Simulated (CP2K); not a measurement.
# CH5BNPZn (SMILES PB1C[N]1[ZnH]) at PM3

Aim: the energy difference between two shapes of CH5BNPZn at PM3, from 2 runs. 

Program for the calculation: CP2K 2026.2.

**1. The system as given**

CH5BNPZn has 10 atoms, charge 0, and is taken as a singlet. As SMILES, `PB1C[N]1[ZnH]`. Geometry: a GFN2-xTB relaxation, a rough one for these elements and not checked as a minimum. This is one conformer, not always the lowest.

Bond lengths: P1–B2 1.876 Å, B2–C3 1.540 Å, B2–N4 1.363 Å, C3–N4 1.497 Å, N4–Zn5 1.825 Å, P1–H6 1.386 Å, P1–H7 1.387 Å, C3–H8 1.088 Å, C3–H9 1.088 Å, Zn5–H10 1.485 Å. Some angles: P1–B2–C3 154.2°, P1–B2–N4 143.4°, C3–B2–N4 61.8°, B2–C3–N4 53.3°, B2–N4–C3 64.9°, B2–N4–Zn5 168.8°, C3–N4–Zn5 126.2°, B2–P1–H6 97.1°, B2–P1–H7 96.9°, B2–C3–H8 122.6°.

**2. Energy and forces at PM3**

File qs.inp:

```
&GLOBAL
   PROJECT_NAME qs
   RUN_TYPE ENERGY_FORCE
   PRINT_LEVEL MEDIUM
&END GLOBAL

&FORCE_EVAL
   METHOD QS
   &DFT
      &QS
         METHOD PM3
         EPS_DEFAULT 1.0E-10
         &SE
            &COULOMB
               CUTOFF [angstrom] 50
               RC_RANGE [angstrom] 0
            &END COULOMB
            &EXCHANGE
               CUTOFF [angstrom] 50
               RC_RANGE [angstrom] 0
            &END EXCHANGE
         &END SE
      &END QS
      &POISSON
         PERIODIC NONE
         POISSON_SOLVER ANALYTIC
      &END POISSON
      &SCF
         SCF_GUESS ATOMIC
         EPS_SCF 1.0E-07
         MAX_SCF 150
         ADDED_MOS 8
         &DIAGONALIZATION
            ALGORITHM STANDARD
         &END DIAGONALIZATION
         &MIXING
            METHOD DIRECT_P_MIXING
            ALPHA 0.4
         &END MIXING
         &SMEAR ON
            METHOD FERMI_DIRAC
            ELECTRONIC_TEMPERATURE [K] 300
         &END SMEAR
      &END SCF
      &PRINT
         &MOMENTS
            PERIODIC F
            REFERENCE COM
            MAX_MOMENT 1
         &END MOMENTS
         &MO ON
            ENERGIES T
            OCCUPATION_NUMBERS T
            NDIGITS 6
            &EACH
               QS_SCF 0
            &END EACH
            ADD_LAST NUMERIC
         &END MO
         &HIRSHFELD OFF
         &END HIRSHFELD
      &END PRINT
   &END DFT
   ! structure
   &SUBSYS
      ! box in angstrom
      &CELL
         ABC 16.2 13.3 14.1
         PERIODIC NONE
      &END CELL
      &COORD
         SCALED T
         P    0.37823272   0.37497030   0.40684362
         B    0.45447840   0.42928910   0.49291879
         C    0.49740247   0.43768684   0.59002589
         N    0.52392222   0.48673195   0.49942234
         Zn   0.61540864   0.56488684   0.48289894
         H    0.30828580   0.38905752   0.46183298
         H    0.36528148   0.46201466   0.35471809
         H    0.47604630   0.48848083   0.64528191
         H    0.53877716   0.38020263   0.61741667
         H    0.69171420   0.62502970   0.49639539
      &END COORD
   &END SUBSYS
   ! extra output
   &PRINT
      &FORCES ON
      &END FORCES
   &END PRINT
&END FORCE_EVAL
```

Started as:

```
$ OMP_NUM_THREADS=1 cp2k.psmp -i qs.inp -o qs.out
```

Output:

```text
CP2K| version string:                                       CP2K version 2026.2
[...]
 GLOBAL| Method name                                                        CP2K
[...]
 GLOBAL| Run type                                                   ENERGY_FORCE
[...]
                             - Atoms:                                         10
[...]
                             - Spherical basis functions:                     25
[...]
 Number of electrons:                                                         24
[...]
     1 P_Mix/Diag. 0.40E+00    0.0     0.80218933       -14.7598476017 -1.48E+01
[...]
    31 DIIS/Diag.  0.58E-07    0.0     0.00000009       -20.7047537433 -1.07E-14
  *** SCF run converged in    31 steps ***
  Core-core repulsion energy [eV]:                           1299.98154981934408
  Core Hamiltonian energy [eV]:                              -840.50168979033742
  Two-electron integral energy [eV]:                        -2045.76972358536250
  Electronic energy [eV]:                                   -1863.38655158301890
  Electronic entropic energy:                                  -0.00000000000000
  Fermi energy:                                                -0.06149252831716
  Total energy [eV]:                                         -563.40500176367459
  Atomic reference energy [eV]:                               565.78711357635507
  Heat of formation [kcal/mol]:                                54.93280774956345
[...]
 SE_DIPOLE| Moment [Debye]         -1.09741150      -2.06599601      -0.92667693
 SE_DIPOLE| Derivative [a.u.]       0.00000000       0.00000000       0.00000000
 ENERGY| Total FORCE_EVAL ( QS ) energy [hartree]            -20.704753743273137
 FORCES| Atomic forces [hartree/bohr]
 FORCES|   Atom     x               y               z               |f|
 FORCES|      1  1.33313268E-03  1.96370234E-02  1.48695889E-02   2.46676834E-02
 FORCES|      2 -2.82290468E-02 -1.97491916E-02 -2.18330164E-02   4.07871335E-02
 FORCES|      3  2.07678425E-02  1.96601229E-02 -1.78457450E-02   3.37089651E-02
 FORCES|      4  1.51540817E-03 -2.83666466E-03  2.09315899E-02   2.11772185E-02
 FORCES|      5 -2.83675693E-03 -2.63479110E-03 -2.39169303E-04   3.87898389E-03
 FORCES|      6  5.12161501E-03 -4.75323902E-03 -3.66421544E-03   7.88991105E-03
 FORCES|      7  1.77160186E-03 -7.48605144E-03  1.95695282E-04   7.69531260E-03
 FORCES|      8 -5.96041947E-03 -3.84665148E-04  4.70748259E-03   7.60492997E-03
 FORCES|      9 -1.73168211E-03 -7.11466816E-03  2.83680325E-03   7.85268608E-03
 FORCES|     10  8.24830514E-03  5.66212484E-03  4.09863283E-05   1.00047926E-02
 FORCES| Sum    -2.49800181E-16 -1.66533454E-16  9.81853487E-16
 FORCES| Total atomic force                                       1.02672771E-15
[...]
```

Run time: 0.86 s. Hardware: 1 thread of AMD EPYC 9R45 (Zen 5), shared host; peak memory 0.19 GiB.

**3. The distorted shape at the same level**

File qs.inp:

```
&GLOBAL
 PROJECT qs
 RUN_TYPE ENERGY_FORCE
 PRINT_LEVEL MEDIUM
&END GLOBAL

&FORCE_EVAL
 METHOD QUICKSTEP
 &DFT
  CHARGE 0
  MULTIPLICITY 1
  &QS
   METHOD PM3
   EPS_DEFAULT 1.0E-10
   &SE
    &COULOMB
     CUTOFF [angstrom] 50
     RC_RANGE [angstrom] 0
    &END COULOMB
    &EXCHANGE
     CUTOFF [angstrom] 50
     RC_RANGE [angstrom] 0
    &END EXCHANGE
   &END SE
  &END QS
  &POISSON
   PERIODIC NONE
   POISSON_SOLVER ANALYTIC
  &END POISSON
  &SCF
   SCF_GUESS ATOMIC
   EPS_SCF 1.0E-07
   MAX_SCF 150
   ADDED_MOS 8
   &DIAGONALIZATION
    ALGORITHM STANDARD
   &END DIAGONALIZATION
   &MIXING
    METHOD DIRECT_P_MIXING
    ALPHA 0.4
   &END MIXING
   &SMEAR ON
    METHOD FERMI_DIRAC
    ELECTRONIC_TEMPERATURE [K] 300
   &END SMEAR
  &END SCF
  &PRINT
   &MOMENTS
    PERIODIC F
    REFERENCE COM
    MAX_MOMENT 1
   &END MOMENTS
   &MO ON
    ENERGIES T
    OCCUPATION_NUMBERS T
    NDIGITS 6
    &EACH
     QS_SCF 0
    &END EACH
    ADD_LAST NUMERIC
   &END MO
   &HIRSHFELD OFF
   &END HIRSHFELD
  &END PRINT
 &END DFT
 &SUBSYS
  &CELL
   ABC [angstrom] 16.2 13.3 14.1
   PERIODIC NONE
  &END CELL
  &COORD
   SCALED T
   P    0.37984015   0.37689688   0.41132840
   B    0.45555250   0.42833387   0.48917344
   C    0.49823849   0.44579214   0.59104174
   N    0.52646497   0.48687034   0.49891046
   Zn   0.61127478   0.57246402   0.47953855
   H    0.30904318   0.38584838   0.46760528
   H    0.36827114   0.46847568   0.35318734
   H    0.48008627   0.48977515   0.64681266
   H    0.53628201   0.38290846   0.61448223
   H    0.69095682   0.62310312   0.49223770
  &END COORD
 &END SUBSYS
 &PRINT
  &FORCES ON
  &END FORCES
 &END PRINT
&END FORCE_EVAL
```

Started as:

```
$ OMP_NUM_THREADS=1 cp2k.psmp qs.inp > qs.out
```

Output:

```text
CP2K| version string:                                       CP2K version 2026.2
[...]
 GLOBAL| Method name                                                        CP2K
[...]
 GLOBAL| Run type                                                   ENERGY_FORCE
[...]
                             - Atoms:                                         10
[...]
                             - Spherical basis functions:                     25
[...]
 Number of electrons:                                                         24
[...]
     1 P_Mix/Diag. 0.40E+00    0.0     0.79611136       -14.7607738922 -1.48E+01
[...]
    27 DIIS/Diag.  0.71E-07    0.0     0.00000010       -20.6985235906 -9.59E-14
  *** SCF run converged in    27 steps ***
  Core-core repulsion energy [eV]:                           1303.57135652933584
  Core Hamiltonian energy [eV]:                              -839.61537133936781
  Two-electron integral energy [eV]:                        -2054.38291175661743
  Electronic energy [eV]:                                   -1866.80682721767653
  Electronic entropic energy:                                  -0.00000000000000
  Fermi energy:                                                -0.06269672167952
  Total energy [eV]:                                         -563.23547068834057
  Atomic reference energy [eV]:                               565.78711357635507
  Heat of formation [kcal/mol]:                                58.84228753104468
[...]
 SE_DIPOLE| Moment [Debye]         -0.45186166      -2.22864661      -0.98208183
 SE_DIPOLE| Derivative [a.u.]       0.00000000       0.00000000       0.00000000
 ENERGY| Total FORCE_EVAL ( QS ) energy [hartree]            -20.698523590619775
 FORCES| Atomic forces [hartree/bohr]
 FORCES|   Atom     x               y               z               |f|
 FORCES|      1 -1.13746667E-02  2.40522511E-02 -8.00984094E-03   2.77858125E-02
 FORCES|      2  4.96865012E-03  7.31396748E-03  2.15936596E-02   2.33338325E-02
 FORCES|      3  2.75720047E-02 -2.96886281E-02 -7.78111324E-02   8.77280024E-02
 FORCES|      4 -1.93039712E-02 -1.34052067E-02  2.00368922E-02   3.08839751E-02
 FORCES|      5 -1.10200576E-03  1.48607215E-04 -1.58804542E-03   1.93865651E-03
 FORCES|      6  7.65196471E-03 -1.96701218E-03 -5.96710931E-03   9.90091382E-03
 FORCES|      7  9.24361675E-04 -2.18268290E-02  1.08332455E-02   2.43849158E-02
 FORCES|      8 -2.26114935E-02  3.34923439E-02  3.46353263E-02   5.32223878E-02
 FORCES|      9  4.78913790E-04 -6.63889739E-03  5.96595307E-03   8.93850732E-03
 FORCES|     10  1.27962422E-02  8.51940367E-03  3.11051380E-04   1.53759815E-02
 FORCES| Sum    -4.57966998E-16  4.85722573E-16  4.16333634E-17
 FORCES| Total atomic force                                       6.68874821E-16
[...]
```

It took 0.86 s on 1 thread of AMD EPYC 9R45 (Zen 5), shared host; peak memory 0.19 GiB.

**4. Results**

At PM3:

| quantity | value |
| --- | --- |
| first shape: total energy | -20.70475 Eh |
| first shape: dipole moment | 2.52 D |
| first shape: HOMO energy | -8.69 eV |
| first shape: LUMO energy | -0.78 eV |
| first shape: HOMO–LUMO gap | 7.91 eV |
| first shape: heat of formation at this unrelaxed shape | 54.9 kcal/mol |
| first shape: largest force on an atom | 2.097 eV/Å |
| distorted shape: total energy | -20.69852 Eh |
| distorted shape: dipole moment | 2.48 D |
| distorted shape: HOMO energy | -8.64 eV |
| distorted shape: LUMO energy | -0.81 eV |
| distorted shape: HOMO–LUMO gap | 7.83 eV |
| distorted shape: heat of formation at this unrelaxed shape | 58.8 kcal/mol |
| distorted shape: largest force on an atom | 4.511 eV/Å |
| energy change with the atoms displaced | 0.170 eV |

**Reading.** With the atoms displaced the energy rises by 0.17 eV (3.9 kcal/mol). The first shape isn't relaxed at this level, so the change isn't measured from a minimum. The largest force (first shape) is 2.10 eV/Å: the shape isn't a stationary point for this species at this level.
